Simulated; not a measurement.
# Bi3F2: a trial structure relaxed

Aim: relax Bi3F2 from this start, anti-A-type sesquioxide type (P-3m1, No. 164), and see where it ends.

Program: an electronic-structure code. Level of theory: DFT PBE, scalar-relativistic, plane waves, PAW. These are calculated values, not measurements.

## 1. The starting structure

Symmetry: P-3m1, No. 164, trigonal system. The conventional cell has a = 4.351 Å, b = 4.351 Å, c = 6.770 Å, α = 90.00°, β = 90.00°, γ = 120.00°. Around Bi (site symmetry -3m) lie 6 F at 3.01 Å. Around Bi (site symmetry 3m) lie 4 F at 2.62 to 2.71 Å. F (site symmetry 3m) has 7 Bi at 2.62 to 3.01 Å as nearest neighbours.

Coordinates:

```cif
data_structure
_symmetry_space_group_name_H-M 'P 1'
_symmetry_Int_Tables_number 1
_cell_length_a 4.3511
_cell_length_b 4.3511
_cell_length_c 6.7695
_cell_angle_alpha 90.000
_cell_angle_beta 90.000
_cell_angle_gamma 120.000
_cell_volume 110.99
loop_
_atom_site_label
_atom_site_type_symbol
_atom_site_fract_x
_atom_site_fract_y
_atom_site_fract_z
_atom_site_occupancy
Bi1 Bi 0.00000 0.00000 0.00000 1
Bi2 Bi 0.33333 0.66667 0.64500 1
Bi3 Bi 0.66667 0.33333 0.35500 1
F1 F 0.33333 0.66667 0.24500 1
F2 F 0.66667 0.33333 0.75500 1
```

## 2. A first look at the start

Input file input.yaml:

```yaml
crystal:
  lattice:
    - [4.3510577129, 0.0, 0.0]
    - [-2.1755288564, 3.7681265127, 0.0]
    - [0.0, 0.0, 6.7695390304]
  atoms:
    - { symbol: Bi, position: [0.0, 0.0, 0.0] }
    - { symbol: Bi, position: [0.3333333333, 0.6666666667, 0.645] }
    - { symbol: Bi, position: [0.6666666667, 0.3333333333, 0.355] }
    - { symbol: F, position: [0.3333333333, 0.6666666667, 0.245] }
    - { symbol: F, position: [0.6666666667, 0.3333333333, 0.755] }
basis:
  ecutwfc: 420
kpoints:
  mp_grid: { grid: [6, 6, 4] }
hamiltonian:
  xc: pbe
scf:
  occupations: { method: gaussian, width: 0.1 }
  lower_state_search: "off"
output:
  forces: true
  stress: true
  eigenvalues: true
```

Command:

```console
> dft run input.yaml --threads 1 --pin off --max-ram 2560MiB --backend cpu --events-out ev --progress --plain --runs-dir out
```

The log of the run, shortened:

```text
[...]
SCF converged after 8 iterations
Free energy (F): -38803.807173 eV
[...]
E sigma→0 (E₀):  -38803.798504 eV
Entropy (-TS):   -0.017337 eV (-3.467 meV/atom)
Fermi energy:    10.463815 eV
[...]
--- Forces (eV/Å), atoms counted from 1 ---
  atom   1  Bi     0.00000000    -0.00000000     0.00000000
  atom   2  Bi     0.00000000     0.00000000     1.06677490
  atom   3  Bi    -0.00000000    -0.00000000    -1.06677490
  atom   4  F     -0.00000000    -0.00000000    -0.74919945
  atom   5  F      0.00000000     0.00000000     0.74919945
[...]
--- Stress (GPa, compression-positive) ---
        4.740339      -0.000000       0.000000
       -0.000000       4.740339      -0.000000
        0.000000      -0.000000       3.437809
  P = ⅓ Tr σ = 4.3062 GPa (43.062 kbar)
--- Band table (eV; the first three rows and the last of 24) ---
[...]
```

Wall time 6.8 s (1 thread of Arm Neoverse V1, shared host); peak memory 0.37 GiB.

The probe gives pressure 4.3 GPa, largest force 1.07 eV/Å, gap on this mesh none (metal). With stress or forces this large, a rough relaxation on a coarse mesh goes ahead of the careful one.

## 3. A loose first relaxation

Changes to input.yaml since step 2:

```diff
@@ -24 +24,6 @@
   eigenvalues: true
+relax:
+  adjacent_minimum: "off"
+  f_tol: 0.04
+  max_steps: 70
+  cell: { stress_tol: 0.4 }
```

Command:

```console
> dft run input.yaml --threads 1 --pin off --max-ram 2560MiB --backend cpu --events-out ev --progress --plain --runs-dir out
```

The log of the run:

```text
Warning: RAYON_NUM_THREADS=1 ignored (pool sized by the plan → 1); use --threads N
Engine: dft, aarch64-unknown-linux-gnu
Pseudopotentials: kind: paw
Pseudopotential: Bi, paw, valence charge 15, recommended cutoff 420 eV (normal), Bi.paw
Pseudopotential: F, paw, valence charge 7, recommended cutoff 420 eV (normal), F.paw
Functional definition: PBE
  parameter kappa = 0.804
  parameter beta = 0.06672455060314922
  exchange = pbe_x(kappa = kappa, mu = beta*pi^2/3)
  correlation = pbe_c(beta = beta)
Crystal: 5 atoms, lattice volume = 110.989 Å³
Basis set: ecut = 420 eV, 2189 PW (Γ), exchange–correlation on 60×60×96 points (8 copies of the dense FFT grid, shifted against one another)
Bands: 36, of which v1, the nominal top of the filled ones, is band 30 counted from 1 (29 counted from 0)
Symmetry: 12 space group operations
Space group: P-3m1 (ITA 164), of the structure as read, at distance tolerance 4.8e-5 Å
k-points: 24 of 144
Non-local potential: Bi, projectors of the file, l = 0: 2, l = 1: 2, l = 2: 2, l = 3: 2
Non-local potential: F, projectors of the file, l = 0: 2, l = 1: 2, l = 2: 1
PAW form: soft (Blöchl's): semilocal exchange-correlation on the pseudo side does not see the compensation charge
PAW one-centre angular grid: Bi, 590 points (default); XC on 64 Gauss nodes
PAW one-centre angular grid: F, 110 points (default); XC on 64 Gauss nodes
Initial density: superposition of atomic densities (neutral atoms: chi_scale 0, normalization atom), corrected by the library's trained network
Initial wavefunctions: pseudopotential atomic-orbital guess
Functional: x = pbe(κ = 0.804, μ = 0.2195149727645171), c = pbe(β = 0.06672455060314922)
SCF iter   1: F=—  HF=-38803.817096 eV  |F-HF|=—  |Δ(HF+E_count)|=         —  Δρ=6.55e-3  dr2=5.75e-2  ethr=1.77e-3  ⟨swp⟩=7.9  Hψ=3852  notcnv=0
preconditioner: auto → Kerker (q_TF=auto, 2.456 Å⁻¹)  [metal: Δε(μ)=0.058 eV  Ē_g=18.514 eV  σ=0.100 eV  W_gap=0.32  n_scr=22 (ndim 8)  ℏωp=27.1 eV  f_vac=0.000  D(μ)=3.37/eV (n_scr^D=22)]
SCF iter   2: F=—  HF=-38803.809874 eV  |F-HF|=—  |Δ(HF+E_count)|=   7.22e-3  Δρ=2.51e-3  dr2=1.44e-2  ethr=9.75e-5  ⟨swp⟩=1.3  Hψ=1066  notcnv=0
SCF iter   3: F=—  HF=-38803.807506 eV  |F-HF|=—  |Δ(HF+E_count)|=   2.37e-3  Δρ=7.85e-4  dr2=1.59e-3  ethr=2.44e-5  ⟨swp⟩=1.5  Hψ=865  notcnv=0
SCF iter   4: F=—  HF=-38803.807208 eV  |F-HF|=—  |Δ(HF+E_count)|=   2.98e-4  Δρ=2.17e-4  dr2=9.28e-5  ethr=2.70e-6  ⟨swp⟩=2.1  Hψ=941  notcnv=0
SCF iter   5: F=—  HF=-38803.807173 eV  |F-HF|=—  |Δ(HF+E_count)|=   3.53e-5  Δρ=6.13e-5  dr2=8.93e-6  ethr=1.57e-7  ⟨swp⟩=2.0  Hψ=1140  notcnv=0
SCF iter   6: F=—  HF=-38803.807173 eV  |F-HF|=—  |Δ(HF+E_count)|=   3.43e-7  Δρ=2.10e-5  dr2=1.21e-6  ethr=1.51e-8  ⟨swp⟩=2.0  Hψ=1118  notcnv=0
SCF iter   7: F=—  HF=-38803.807173 eV  |F-HF|=—  |Δ(HF+E_count)|=   1.32e-7  Δρ=6.95e-6  dr2=1.09e-7  ethr=2.04e-9  ⟨swp⟩=2.2  Hψ=1145  notcnv=0
SCF iter   8: F=-38803.807173 eV  HF=-38803.807173 eV  |F-HF|=1.34e-9  |Δ(HF+E_count)|=   4.27e-9  Δρ=1.67e-6  dr2=3.78e-9  ethr=1.69e-10  ⟨swp⟩=8.8  Hψ=3561  notcnv=0
SCF 1 converged in 8 iterations: F = -38803.807173 eV  dr2 = 3.78e-9
relax step   1: F+E_penalty+E_count = -38803.80717303 eV  Δ(F+E_penalty+E_count) = +0.000e0 eV  max|allowed force component| = 1.067e0 eV/Å  Δτ_max = 0.0000 Å  P = +4.306 GPa  Ω = 110.989 Å³  (8 SCF iters, dr2 threshold 1.00e-7 eV, accepted)
Crystal: 5 atoms, lattice volume = 118.474 Å³
Basis set: ecut = 420 eV, 2309 PW (Γ), exchange–correlation on 60×60×96 points (8 copies of the dense FFT grid, shifted against one another)
Initial density: handed on by an earlier stage of this run
Initial wavefunctions: those handed on with the density
iter 1 solved again at ethr=6.08e-4 eV; its pass at ethr=3.10e-3 eV (dr2=3.59e-1 eV) is discarded
SCF iter   1: F=—  HF=-38804.375537 eV  |F-HF|=—  |Δ(HF+E_count)|=         —  Δρ=1.85e-2  dr2=3.56e-1  ethr=6.08e-4  ⟨swp⟩=1.0  Hψ=4511  notcnv=0
preconditioner: auto → Kerker (q_TF=auto, 2.429 Å⁻¹)  [metal: Δε(μ)=0.013 eV  Ē_g=18.233 eV  σ=0.100 eV  W_gap=0.07  n_scr=22 (ndim 8)  ℏωp=26.2 eV  f_vac=0.000  D(μ)=2.58/eV (n_scr^D=22)]
SCF iter   2: F=—  HF=-38804.294303 eV  |F-HF|=—  |Δ(HF+E_count)|=   8.12e-2  Δρ=9.40e-3  dr2=1.26e-1  ethr=6.04e-4  ⟨swp⟩=2.0  Hψ=978  notcnv=0
SCF iter   3: F=—  HF=-38804.259169 eV  |F-HF|=—  |Δ(HF+E_count)|=   3.51e-2  Δρ=1.58e-3  dr2=5.71e-3  ethr=2.14e-4  ⟨swp⟩=2.0  Hψ=1238  notcnv=0
SCF iter   4: F=—  HF=-38804.258342 eV  |F-HF|=—  |Δ(HF+E_count)|=   8.27e-4  Δρ=5.15e-4  dr2=5.39e-4  ethr=9.68e-6  ⟨swp⟩=1.0  Hψ=864  notcnv=0
SCF iter   5: F=—  HF=-38804.258332 eV  |F-HF|=—  |Δ(HF+E_count)|=   9.25e-6  Δρ=2.09e-4  dr2=8.21e-5  ethr=9.14e-7  ⟨swp⟩=2.1  Hψ=1035  notcnv=0
SCF iter   6: F=—  HF=-38804.258359 eV  |F-HF|=—  |Δ(HF+E_count)|=   2.69e-5  Δρ=7.10e-5  dr2=1.24e-5  ethr=1.39e-7  ⟨swp⟩=2.2  Hψ=1110  notcnv=0
SCF iter   7: F=—  HF=-38804.258360 eV  |F-HF|=—  |Δ(HF+E_count)|=   7.21e-7  Δρ=2.46e-5  dr2=1.30e-6  ethr=2.09e-8  ⟨swp⟩=2.8  Hψ=1350  notcnv=0
SCF iter   8: F=-38804.258360 eV  HF=-38804.258360 eV  |F-HF|=1.08e-7  |Δ(HF+E_count)|=   6.24e-8  Δρ=8.18e-6  dr2=2.44e-7  ethr=8.47e-10  ⟨swp⟩=6.5  Hψ=3780  notcnv=0
SCF 2 converged in 8 iterations: F = -38804.258360 eV  dr2 = 2.44e-7
relax step   2: F+E_penalty+E_count = -38804.25836009 eV  Δ(F+E_penalty+E_count) = -4.512e-1 eV  max|allowed force component| = 6.131e-1 eV/Å  Δτ_max = 0.2000 Å  P = -1.262 GPa  Ω = 118.474 Å³  energy of the carried Pulay correction = -1.092e-2 eV  (8 SCF iters, dr2 threshold 5.00e-7 eV, accepted)
Crystal: 5 atoms, lattice volume = 119.087 Å³
Basis set: ecut = 420 eV, 2321 PW (Γ), exchange–correlation on 60×60×96 points (8 copies of the dense FFT grid, shifted against one another)
iter 1 solved again at ethr=7.83e-4 eV; its pass at ethr=3.10e-3 eV (dr2=4.62e-1 eV) is discarded
SCF iter   1: F=—  HF=-38804.479449 eV  |F-HF|=—  |Δ(HF+E_count)|=         —  Δρ=9.71e-3  dr2=4.64e-1  ethr=7.83e-4  ⟨swp⟩=1.0  Hψ=4794  notcnv=0
preconditioner: auto → Kerker (q_TF=auto, 2.427 Å⁻¹)  [metal: Δε(μ)=0.017 eV  Ē_g=18.285 eV  σ=0.100 eV  W_gap=0.09  n_scr=22 (ndim 8)  ℏωp=26.1 eV  f_vac=0.007  D(μ)=3.76/eV (n_scr^D=22)]
SCF iter   2: F=—  HF=-38804.434705 eV  |F-HF|=—  |Δ(HF+E_count)|=   4.47e-2  Δρ=5.65e-3  dr2=1.97e-1  ethr=7.83e-4  ⟨swp⟩=2.0  Hψ=963  notcnv=0
SCF iter   3: F=—  HF=-38804.403080 eV  |F-HF|=—  |Δ(HF+E_count)|=   3.16e-2  Δρ=9.31e-4  dr2=5.68e-3  ethr=3.34e-4  ⟨swp⟩=2.0  Hψ=1048  notcnv=0
SCF iter   4: F=—  HF=-38804.402312 eV  |F-HF|=—  |Δ(HF+E_count)|=   7.69e-4  Δρ=4.36e-4  dr2=4.40e-4  ethr=9.63e-6  ⟨swp⟩=1.9  Hψ=926  notcnv=0
SCF iter   5: F=—  HF=-38804.402350 eV  |F-HF|=—  |Δ(HF+E_count)|=   3.85e-5  Δρ=1.84e-4  dr2=8.52e-5  ethr=7.46e-7  ⟨swp⟩=2.0  Hψ=1113  notcnv=0
SCF iter   6: F=—  HF=-38804.402352 eV  |F-HF|=—  |Δ(HF+E_count)|=   1.93e-6  Δρ=7.74e-5  dr2=1.26e-5  ethr=1.44e-7  ⟨swp⟩=2.1  Hψ=1107  notcnv=0
SCF iter   7: F=—  HF=-38804.402351 eV  |F-HF|=—  |Δ(HF+E_count)|=   8.39e-7  Δρ=3.19e-5  dr2=1.21e-6  ethr=2.14e-8  ⟨swp⟩=2.1  Hψ=1274  notcnv=0
SCF iter   8: F=-38804.402351 eV  HF=-38804.402351 eV  |F-HF|=3.46e-8  |Δ(HF+E_count)|=   9.84e-8  Δρ=1.18e-5  dr2=2.23e-7  ethr=8.47e-10  ⟨swp⟩=6.6  Hψ=3562  notcnv=0
SCF 3 converged in 8 iterations: F = -38804.402351 eV  dr2 = 2.23e-7
relax step   3: F+E_penalty+E_count = -38804.40235122 eV  Δ(F+E_penalty+E_count) = -1.440e-1 eV  max|allowed force component| = 4.207e-1 eV/Å  Δτ_max = 0.1454 Å  P = -1.197 GPa  Ω = 119.087 Å³  energy of the carried Pulay correction = -1.178e-2 eV  (8 SCF iters, dr2 threshold 5.00e-7 eV, accepted)
[... from here on, the SCF cycles and remarks between the steps are left out ...]
relax step   4: F+E_penalty+E_count = -38804.59919229 eV  Δ(F+E_penalty+E_count) = -1.968e-1 eV  max|allowed force component| = 7.016e-1 eV/Å  Δτ_max = 0.1936 Å  P = -0.219 GPa  Ω = 119.795 Å³  energy of the carried Pulay correction = -1.277e-2 eV  (7 SCF iters, dr2 threshold 5.00e-7 eV, accepted)
relax step   5: F+E_penalty+E_count = -38804.70959414 eV  Δ(F+E_penalty+E_count) = -1.104e-1 eV  max|allowed force component| = 5.706e-1 eV/Å  Δτ_max = 0.1961 Å  P = +0.959 GPa  Ω = 121.259 Å³  energy of the carried Pulay correction = -1.480e-2 eV  (8 SCF iters, dr2 threshold 5.00e-7 eV, accepted)
relax step   6: F+E_penalty+E_count = -38805.06133928 eV  Δ(F+E_penalty+E_count) = -3.517e-1 eV  max|allowed force component| = 4.620e-1 eV/Å  Δτ_max = 0.1906 Å  P = +0.396 GPa  Ω = 121.942 Å³  energy of the carried Pulay correction = -1.574e-2 eV  (8 SCF iters, dr2 threshold 5.00e-7 eV, accepted)
relax step   7: F+E_penalty+E_count = -38805.36553799 eV  Δ(F+E_penalty+E_count) = -3.042e-1 eV  max|allowed force component| = 3.283e-1 eV/Å  Δτ_max = 0.1953 Å  P = +0.001 GPa  Ω = 122.005 Å³  energy of the carried Pulay correction = -1.583e-2 eV  (8 SCF iters, dr2 threshold 5.00e-7 eV, accepted)
relax step   8: F+E_penalty+E_count = -38805.52272367 eV  Δ(F+E_penalty+E_count) = -1.572e-1 eV  max|allowed force component| = 2.090e-1 eV/Å  Δτ_max = 0.1997 Å  P = -0.204 GPa  Ω = 122.817 Å³  energy of the carried Pulay correction = -1.694e-2 eV  (8 SCF iters, dr2 threshold 5.00e-7 eV, accepted)
relax step   9: F+E_penalty+E_count = -38805.58669354 eV  Δ(F+E_penalty+E_count) = -6.397e-2 eV  max|allowed force component| = 8.865e-2 eV/Å  Δτ_max = 0.1950 Å  P = -0.215 GPa  Ω = 122.058 Å³  energy of the carried Pulay correction = -1.590e-2 eV  (8 SCF iters, dr2 threshold 5.00e-7 eV, accepted)
relax step  10: F+E_penalty+E_count = -38805.59605396 eV  Δ(F+E_penalty+E_count) = -9.360e-3 eV  max|allowed force component| = 1.601e-1 eV/Å  Δτ_max = 0.0819 Å  P = +0.881 GPa  Ω = 120.072 Å³  energy of the carried Pulay correction = -1.316e-2 eV  (7 SCF iters, dr2 threshold 5.00e-7 eV, accepted)
relax step  11: F+E_penalty+E_count = -38805.60283286 eV  Δ(F+E_penalty+E_count) = -6.779e-3 eV  max|allowed force component| = 3.877e-2 eV/Å  Δτ_max = 0.0430 Å  P = +0.067 GPa  Ω = 121.821 Å³  energy of the carried Pulay correction = -1.558e-2 eV  (6 SCF iters, dr2 threshold 5.00e-7 eV, accepted)
relax step  12: F+E_penalty+E_count = -38805.63791292 eV  Δ(F+E_penalty+E_count) = -3.508e-2 eV  max|allowed force component| = 3.787e-2 eV/Å  Δτ_max = 0.0000 Å  P = +0.534 GPa  Ω = 121.821 Å³  stress off target by 8.05e-1 GPa  SCF on the basis re-selected at this cell (its energy is not comparable with the rows above)  (7 SCF iters)
relax step  13: F+E_penalty+E_count = -38805.63862943 eV  Δ(F+E_penalty+E_count) = -7.165e-4 eV  max|allowed force component| = 2.257e-2 eV/Å  Δτ_max = 0.0421 Å  P = -0.146 GPa  Ω = 122.992 Å³  energy of the carried Pulay correction = -1.650e-3 eV  (6 SCF iters, dr2 threshold 5.00e-7 eV, accepted)
iter 1 solved again at ethr=2.17e-8 eV; its pass at ethr=3.10e-3 eV (dr2=1.28e-5 eV) is discarded
SCF iter   1: F=—  HF=-38805.640075 eV  |F-HF|=—  |Δ(HF+E_count)|=         —  Δρ=1.07e-4  dr2=1.57e-6  ethr=2.17e-8  ⟨swp⟩=4.2  Hψ=6678  notcnv=0
preconditioner: auto → LDOS  [metal: Δε(μ)=0.060 eV  Ē_g=18.554 eV  σ=0.100 eV  W_gap=0.32  n_scr=34 (ndim 8)  ℏωp=25.7 eV  f_vac=0.052  D(μ)=3.21/eV (n_scr^D=22)  β→1.0]
SCF iter   2: F=—  HF=-38805.640348 eV  |F-HF|=—  |Δ(HF+E_count)|=   2.73e-4  Δρ=3.01e-5  dr2=6.01e-7  ethr=2.66e-9  ⟨swp⟩=2.0  Hψ=1576  notcnv=0
SCF iter   3: F=—  HF=-38805.640348 eV  |F-HF|=—  |Δ(HF+E_count)|=   1.91e-7  Δρ=4.54e-6  dr2=3.90e-8  ethr=1.02e-9  ⟨swp⟩=2.0  Hψ=1307  notcnv=0
SCF iter   4: F=—  HF=-38805.640348 eV  |F-HF|=—  |Δ(HF+E_count)|=   1.35e-7  Δρ=1.80e-6  dr2=9.32e-9  ethr=6.62e-11  ⟨swp⟩=3.0  Hψ=1686  notcnv=0
SCF iter   5: F=-38805.640348 eV  HF=-38805.640348 eV  |F-HF|=1.30e-9  |Δ(HF+E_count)|=   4.06e-9  Δρ=1.35e-6  dr2=2.42e-9  ethr=5.42e-12  ⟨swp⟩=6.6  Hψ=3906  notcnv=0
SCF 14 converged in 5 iterations: F = -38805.640348 eV  dr2 = 2.42e-9
relax step  14: F+E_penalty+E_count = -38805.64034791 eV  Δ(F+E_penalty+E_count) = -1.718e-3 eV  max|allowed force component| = 2.250e-2 eV/Å  Δτ_max = 0.0000 Å  P = -0.140 GPa  Ω = 122.992 Å³  stress off target by 1.81e-1 GPa  SCF on the basis re-selected at this cell (its energy is not comparable with the rows above)  (5 SCF iters)
basis re-selected at this cell: Δ(F+E_penalty+E_count) = -1.718e-3 eV, ΔP = +0.006 GPa vs the last step (what re-selecting the basis moved, of the pressure what is left beyond the Pulay correction that the steps carried, after the strain that the cell walked since its last selection, with what the two solves' SCF thresholds leave and, on support functions, any second-order correction that the steps lacked; it is no measure of the basis error at this ecutwfc). This SCF's stress stands 1.81e-1 GPa from its target on what of the cell is left free (relax.cell.stress_tol is 4.00e-1 GPa) and its largest allowed force component is 2.25e-2 eV/Å (relax.f_tol is 4.00e-2 eV/Å): within both
SCF converged after 5 iterations
Free energy (F): -38805.640348 eV
Harris-Foulkes:  -38805.640348 eV  (|F-HF|=1.30e-9)
Internal energy: -38805.624292 eV  (E = F + TS)
E sigma→0 (E₀):  -38805.632320 eV
Entropy (-TS):   -0.016056 eV (-3.211 meV/atom)
Fermi energy:    9.313311 eV
--- Per-component energies (eV) ---
  E_band       = -385.537083
  E_kinetic    = 1315.149183
  E_local      = -5715.856583  (includes V_loc(G=0)·N_el)
  E_nonlocal   = 1827.996865
  E_hartree    = 1906.251341
  E_xc         = -612.826923
  E_vxc        = -636.138120  (∫ρ·V_xc dr)
  E_paw        = -32389.152329  (= ΣΔE_a)
  E_vpaw       = -989.193878  (= ΣTr[D̂ρ^β])
  E_aug_tail   = 0.002803  (compensation charges beyond the density's cutoff)
  E_ewald      = -5137.188649
  E_smearing   = -0.016056  (= −TS)
  E_closure    = -0.000000  (closes the sum)
  Σ components = -38805.640348   (vs F -38805.640348, Δ=0.00e0)
--- Forces (eV/Å), atoms counted from 1 ---
  atom   1  Bi     0.00000000     0.00000000     0.00000000
  atom   2  Bi     0.00000000     0.00000000    -0.00239559
  atom   3  Bi    -0.00000000     0.00000000     0.00239559
  atom   4  F     -0.00000000    -0.00000000     0.02249933
  atom   5  F      0.00000000     0.00000000    -0.02249933
  max |Σ_I F_I| component: 1.85e-17 eV/Å
--- Stress (GPa, compression-positive) ---
       -0.180698      -0.000000       0.000000
       -0.000000      -0.180698      -0.000000
       -0.000000      -0.000000      -0.057590
  P = ⅓ Tr σ = -0.1397 GPa (-1.397 kbar)
--- Band table (eV; the first three rows and the last of 24) ---
  k-point 0: bands = ["-14.5703", "-14.3526", "-14.3526", "-14.3363", "-14.3220", "-14.3220", "-14.3193", "-14.3193", "-14.3129", "-14.3129", "-14.2860", "-13.7874", "-13.3181", "-13.3160", "-13.3160", "-13.3108", "-13.3108", "-3.5619", "-2.0590", "0.6239", "3.8368", "3.8386", "3.8386", "4.3550", "4.3550", "4.7416", "8.3847", "8.4932", "8.4932", "9.3961", "10.1142", "10.1142", "11.5698", "11.7621", "11.7621", "15.3802"]
  k-point 1: bands = ["-14.5717", "-14.3489", "-14.3489", "-14.3331", "-14.3237", "-14.3237", "-14.3188", "-14.3188", "-14.3157", "-14.3157", "-14.2851", "-13.7903", "-13.3180", "-13.3159", "-13.3159", "-13.3107", "-13.3107", "-3.6198", "-1.9323", "0.5651", "3.6915", "3.8407", "3.8407", "4.3530", "4.3530", "4.8531", "8.4407", "8.5367", "8.5367", "9.5541", "9.9565", "9.9565", "11.1399", "11.9131", "11.9131", "15.7236"]
  k-point 2: bands = ["-14.5731", "-14.3438", "-14.3438", "-14.3300", "-14.3245", "-14.3245", "-14.3233", "-14.3233", "-14.3157", "-14.3157", "-14.2842", "-13.7932", "-13.3179", "-13.3159", "-13.3159", "-13.3106", "-13.3106", "-3.6716", "-1.8062", "0.5002", "3.5697", "3.8430", "3.8430", "4.3509", "4.3509", "4.9438", "8.4776", "8.5870", "8.5870", "9.8092", "9.8092", "9.8503", "10.6415", "12.0481", "12.0481", "15.7927"]
  k-point 23: bands = ["-14.6075", "-14.6075", "-14.3251", "-14.3220", "-14.3219", "-14.3219", "-14.3127", "-14.3109", "-14.3109", "-14.3109", "-13.8486", "-13.8486", "-13.3323", "-13.3323", "-13.3141", "-13.3122", "-13.3122", "-1.8857", "-1.8857", "-1.3539", "2.9750", "3.9777", "3.9777", "4.1863", "4.4104", "4.4104", "6.3526", "6.3526", "6.9504", "10.1562", "10.1562", "10.3371", "12.8159", "12.8159", "13.3150", "15.8473"]
--- Relaxed structure (12 steps of the walk, 12 accepted, 2 SCFs on fresh bases) ---
  F+E_penalty+E_count = -38805.64034791 eV   max|allowed force component| = 2.250e-2 eV/Å   (the final SCF, on the basis selected at the relaxed cell)
  cell:  # Å, volume = 122.9923 Å³
    - [4.396981510189282, -2.917211059586044e-11, 4.0026353775441926e-17]
    - [-2.1984907550693773, 3.8078976878089708, -2.6684235850226464e-17]
    - [6.227450473108999e-17, -1.198473402368784e-17, 7.345782385702206]
  atoms:
    - { symbol: Bi, position: [-8.023257413876183e-34, -3.0773126029423993e-34, 1.2300206332064928e-18] }
    - { symbol: Bi, position: [0.33333333333333326, 0.6666666666666665, 0.7342554639880716] }
    - { symbol: Bi, position: [0.6666666666666666, 0.3333333333333332, 0.26574453601192827] }
    - { symbol: F, position: [0.33333333333333326, 0.6666666666666665, 0.3795149237036958] }
    - { symbol: F, position: [0.6666666666666666, 0.3333333333333332, 0.6204850762963044] }
```

Wall time 2 min (1 thread of Arm Neoverse V1, shared host); peak memory 0.41 GiB.

Step by step:

```csv
step,E - E(step 1) (eV/cell),largest force component (eV/Å),pressure (GPa),volume (Å³)
1,0.0000,1.0668,4.31,110.99
2,-0.4512,0.6131,-1.26,118.47
3,-0.5952,0.4207,-1.20,119.09
4,-0.7920,0.7016,-0.22,119.79
5,-0.9024,0.5706,0.96,121.26
6,-1.2542,0.4620,0.40,121.94
7,-1.5584,0.3283,0.00,122.00
8,-1.7156,0.2090,-0.20,122.82
9,-1.7795,0.0887,-0.22,122.06
10,-1.7889,0.1601,0.88,120.07
11,-1.7957,0.0388,0.07,121.82
12,-1.8307,0.0379,0.53,121.82
13,-1.8315,0.0226,-0.15,122.99
14,-1.8332,0.0225,-0.14,122.99
```

Step 1 is the start. Steps 12, 14 each repeat the geometry before them on a plane-wave basis chosen anew, so the energy can jump there without any move.

|  | before | after | change |
| --- | --- | --- | --- |
| a (Å) | 4.351 | 4.397 | +1.1 % |
| b (Å) | 4.351 | 4.397 | +1.1 % |
| c (Å) | 6.770 | 7.346 | +8.5 % |
| volume (Å³/atom) | 22.20 | 24.60 | +10.8 % |
| shortest distance (Å) | 2.620 | 2.606 | -0.5 % |
| space group (0.01 Å) | P-3m1 | P-3m1 | same |


Forces and stress were held to the start's 12 operations: a distortion of lower symmetry was not tested.

[end of part 1 of 2]
